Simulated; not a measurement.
**C2H7FN2Sn: two geometries relaxed**

Aim: relax the geometries before and after the rotation by 120° about the N3–C4 bond, and see whether they are two minima and how far apart in energy. SMILES of the start: N=CN[CH](F)[SnH3].

All numbers below are computed with an electronic-structure code (RKS B3LYP-D4/def2-SVP).

### 1 The starting structure

Bond lengths: N1–C2 1.303 Å, C2–N3 1.448 Å, N3–C4 1.388 Å, C4–F5 1.370 Å, C4–Sn6 2.217 Å, N1–H7 0.992 Å, C2–H8 1.104 Å, N3–H9 1.102 Å, C4–H10 1.074 Å, Sn6–H11 1.737 Å, Sn6–H12 1.760 Å, Sn6–H13 1.756 Å. Angles (14 of 19 angles, heavy atoms first): N1–C2–N3 122.8°, C2–N3–C4 124.6°, N3–C4–F5 113.5°, N3–C4–Sn6 107.6°, F5–C4–Sn6 105.0°, N1–C2–H8 117.8°, N3–C2–H8 119.3°, C2–N1–H7 123.6°, C2–N3–H9 115.1°, C4–N3–H9 120.0°, N3–C4–H10 113.9°, F5–C4–H10 109.9°, Sn6–C4–H10 106.2°, C4–Sn6–H11 110.9°.

Structure file:

```xyz
13

N     1.0973   -1.7953   -0.1303
C     1.4706   -0.7797    0.5951
N     1.0015    0.5689    0.3559
C     0.1543    0.9356   -0.6805
F     0.0646    2.2908   -0.8584
Sn   -1.8949    0.2905   -0.1336
H     1.4024   -2.7256    0.0292
H     2.2189   -0.9596    1.3860
H     1.4556    1.3428    0.9965
H     0.3794    0.4588   -1.6159
H    -3.0373    0.7584   -1.3555
H    -1.8989   -1.4596    0.0518
H    -2.3929    1.0394    1.3743
```

### 2 Relaxing end A

The input, input.yaml:

```yaml
crystal:
  periodic: [false, false, false]
  atoms:
    - { symbol: "N", position_ang: [1.0973, -1.7953, -0.1303] }
    - { symbol: C, position_ang: [1.4706, -0.7797, 0.5951] }
    - { symbol: "N", position_ang: [1.0015, 0.5689, 0.3559] }
    - { symbol: C, position_ang: [0.1543, 0.9356, -0.6805] }
    - { symbol: F, position_ang: [0.0646, 2.2908, -0.8584] }
    - { symbol: Sn, position_ang: [-1.8949, 0.2905, -0.1336] }
    - { symbol: H, position_ang: [1.4024, -2.7256, 0.0292] }
    - { symbol: H, position_ang: [2.2189, -0.9596, 1.386] }
    - { symbol: H, position_ang: [1.4556, 1.3428, 0.9965] }
    - { symbol: H, position_ang: [0.3794, 0.4588, -1.6159] }
    - { symbol: H, position_ang: [-3.0373, 0.7584, -1.3555] }
    - { symbol: H, position_ang: [-1.8989, -1.4596, 0.0518] }
    - { symbol: H, position_ang: [-2.3929, 1.0394, 1.3743] }
basis:
  gaussian: { orbitals: def2-SVP }
hamiltonian:
  xc: b3lyp
  dispersion: d4
relax:
  f_tol: 0.015
  max_steps: 40
```

Started as:

```sh
dft run input.yaml --threads 2 --pin off --max-ram 3072MiB --backend cpu --events-out ev --progress --plain --runs-dir out
```

Standard output (excerpt; [...] marks lines left out):

```text
Warning: RAYON_NUM_THREADS=2 ignored (pool sized by the plan → 2); use --threads N
[...]
Functional definition: B3LYP
[...]
1554 factors; integrals over basis functions are off by at most 4.3e-4 eV
[...]
mean field -13709.99938499 eV, -503.8331844271 hartree, gradient 2.2e-5 eV, S^2 0.000000; 0 other end points of the search recorded, 0 dependent functions left out
[...]
reference -13709.99967704 eV, -503.8331951596 hartree; 32, 32 occupied and 99, 99 virtual orbitals, 1554 factors
relax step   1: F+E_penalty+E_count = -13710.48676522 eV  Δ(F+E_penalty+E_count) = +0.000e0 eV  max|allowed force component| = 4.120e0 eV/Å  Δτ_max = 0.0000 Å  (28 SCF iters, accepted)
[...]
relax step   4: F+E_penalty+E_count = -13711.27679783 eV  Δ(F+E_penalty+E_count) = -3.756e-2 eV  max|allowed force component| = 3.360e-1 eV/Å  Δτ_max = 0.0617 Å  (31 SCF iters, accepted)
[...]
relax step   7: F+E_penalty+E_count = -13711.30953184 eV  Δ(F+E_penalty+E_count) = -1.907e-3 eV  max|allowed force component| = 6.035e-1 eV/Å  Δτ_max = 0.1587 Å  (30 SCF iters, accepted)
[...]
relax step  10: F+E_penalty+E_count = -13711.32879293 eV  Δ(F+E_penalty+E_count) = +1.271e-2 eV  max|allowed force component| = 7.675e-1 eV/Å  Δτ_max = 0.1992 Å  (29 SCF iters, rejected (line search))
[...]
relax step  12: F+E_penalty+E_count = -13711.36226998 eV  Δ(F+E_penalty+E_count) = -7.582e-3 eV  max|allowed force component| = 1.432e-1 eV/Å  Δτ_max = 0.0993 Å  (30 SCF iters, accepted)
[...]
relax step  13: F+E_penalty+E_count = -13711.36863606 eV  Δ(F+E_penalty+E_count) = -6.366e-3 eV  max|allowed force component| = 3.915e-1 eV/Å  Δτ_max = 0.1432 Å  (30 SCF iters, accepted)
[...]
1554 factors; integrals over basis functions are off by at most 3.7e-4 eV
mean field -13710.92667427 eV, -503.8672616795 hartree, gradient 1.4e-5 eV, S^2 0.000000; 0 other end points of the search recorded, 0 dependent functions left out
[...]
reference -13710.92697640 eV, -503.8672727825 hartree; 32, 32 occupied and 99, 99 virtual orbitals, 1554 factors
```

### 3 The log goes on: end point A relaxed

Output, continued (excerpt; [...] marks lines left out):

```text
relax step  14: F+E_penalty+E_count = -13711.38711452 eV  Δ(F+E_penalty+E_count) = -1.848e-2 eV  max|allowed force component| = 2.104e-1 eV/Å  Δτ_max = 0.2000 Å  (29 SCF iters, accepted)
[...]
relax step  16: F+E_penalty+E_count = -13711.38579676 eV  Δ(F+E_penalty+E_count) = +1.296e-2 eV  max|allowed force component| = 7.949e-1 eV/Å  Δτ_max = 0.1964 Å  (29 SCF iters, rejected (line search))
[...]
relax step  18: F+E_penalty+E_count = -13711.40732217 eV  Δ(F+E_penalty+E_count) = -2.653e-3 eV  max|allowed force component| = 1.395e-1 eV/Å  Δτ_max = 0.0975 Å  (29 SCF iters, accepted)
[...]
relax step  20: F+E_penalty+E_count = -13711.40926314 eV  Δ(F+E_penalty+E_count) = -1.941e-3 eV  max|allowed force component| = 2.709e-2 eV/Å  Δτ_max = 0.0277 Å  (31 SCF iters, accepted)
[...]
Atom 3 at    -0.114118     0.365964    -0.585181 Å, force     0.005053    -0.007893     0.004102 eV/Å
Atom 4 at     0.331594     1.553242    -1.185562 Å, force    -0.000561     0.002557    -0.002535 eV/Å
Atom 5 at    -2.236290     0.653822    -0.086365 Å, force     0.002784    -0.001019    -0.000141 eV/Å
Atom 6 at     2.909948    -2.014953    -0.373765 Å, force     0.000422     0.000173     0.002388 eV/Å
Atom 7 at     2.317570    -0.810102     1.458535 Å, force    -0.000016     0.000186     0.002387 eV/Å
Atom 8 at     0.571948     0.628438     1.378742 Å, force     0.001395    -0.001846    -0.002485 eV/Å
Atom 9 at     0.025010    -0.442992    -1.315813 Å, force     0.004113     0.002950     0.004504 eV/Å
Atom 10 at    -3.063250     1.407960    -1.386951 Å, force    -0.000111     0.000578     0.001445 eV/Å
Atom 11 at    -2.959132    -0.859431     0.293720 Å, force    -0.002869     0.000056     0.000607 eV/Å
Atom 12 at    -2.274489     1.668127     1.306618 Å, force     0.000552     0.000259     0.000252 eV/Å
Dipole moment:     0.044152    -0.112817     0.559193 e Å
```

Run time: 97 s. Hardware: 2 threads of Intel Xeon Platinum 8488C (Sapphire Rapids), shared host; peak memory 0.41 GiB.

Step by step:

| step | energy from step 1 (eV) | largest force component (eV/Å) |
| --- | --- | --- |
| 1 | 0.0000 | 4.1195 |
| 2 | -0.6198 | 1.4871 |
| 3 | -0.7525 | 0.5038 |
| 4 | -0.7900 | 0.3360 |
| 5 | -0.8062 | 0.1671 |
| 6 | -0.8209 | 0.1403 |
| 7 | -0.8228 | 0.6035 |
| 8 | -0.8355 | 0.3277 |
| 9 | -0.8547 | 0.2599 |
| 10x | -0.8420 | 0.7675 |
| 11 | -0.8679 | 0.1403 |
| 12 | -0.8755 | 0.1432 |
| 13 | -0.8819 | 0.3915 |
| 14 | -0.9003 | 0.2104 |
| 15 | -0.9120 | 0.1979 |
| 16x | -0.8990 | 0.7949 |
| 17 | -0.9179 | 0.1369 |
| 18 | -0.9206 | 0.1395 |
| 19x | -0.9186 | 0.1177 |
| 20 | -0.9225 | 0.0271 |
| 21x | -0.9189 | 0.1515 |
| 22 | -0.9229 | 0.0267 |
| 23 | -0.9230 | 0.0172 |
| 24 | -0.9230 | 0.0091 |

Step 1 is the start. 4 steps were tried and not accepted (marked x).

After: Bond lengths: N1–C2 1.271 Å, C2–N3 1.385 Å, N3–C4 1.417 Å, C4–F5 1.403 Å, C4–Sn6 2.199 Å, N1–H7 1.021 Å, C2–H8 1.106 Å, N3–H9 1.013 Å, C4–H10 1.099 Å, Sn6–H11 1.716 Å, Sn6–H12 1.720 Å, Sn6–H13 1.724 Å. Angles (14 of 19 angles, heavy atoms first): N1–C2–N3 122.7°, C2–N3–C4 122.6°, N3–C4–F5 111.4°, N3–C4–Sn6 112.0°, F5–C4–Sn6 107.0°, N1–C2–H8 125.3°, N3–C2–H8 111.9°, C2–N1–H7 110.7°, C2–N3–H9 116.7°, C4–N3–H9 118.3°, N3–C4–H10 107.4°, F5–C4–H10 107.3°, Sn6–C4–H10 111.7°, C4–Sn6–H11 110.5°.

(Part 1 of 2 ends here.)
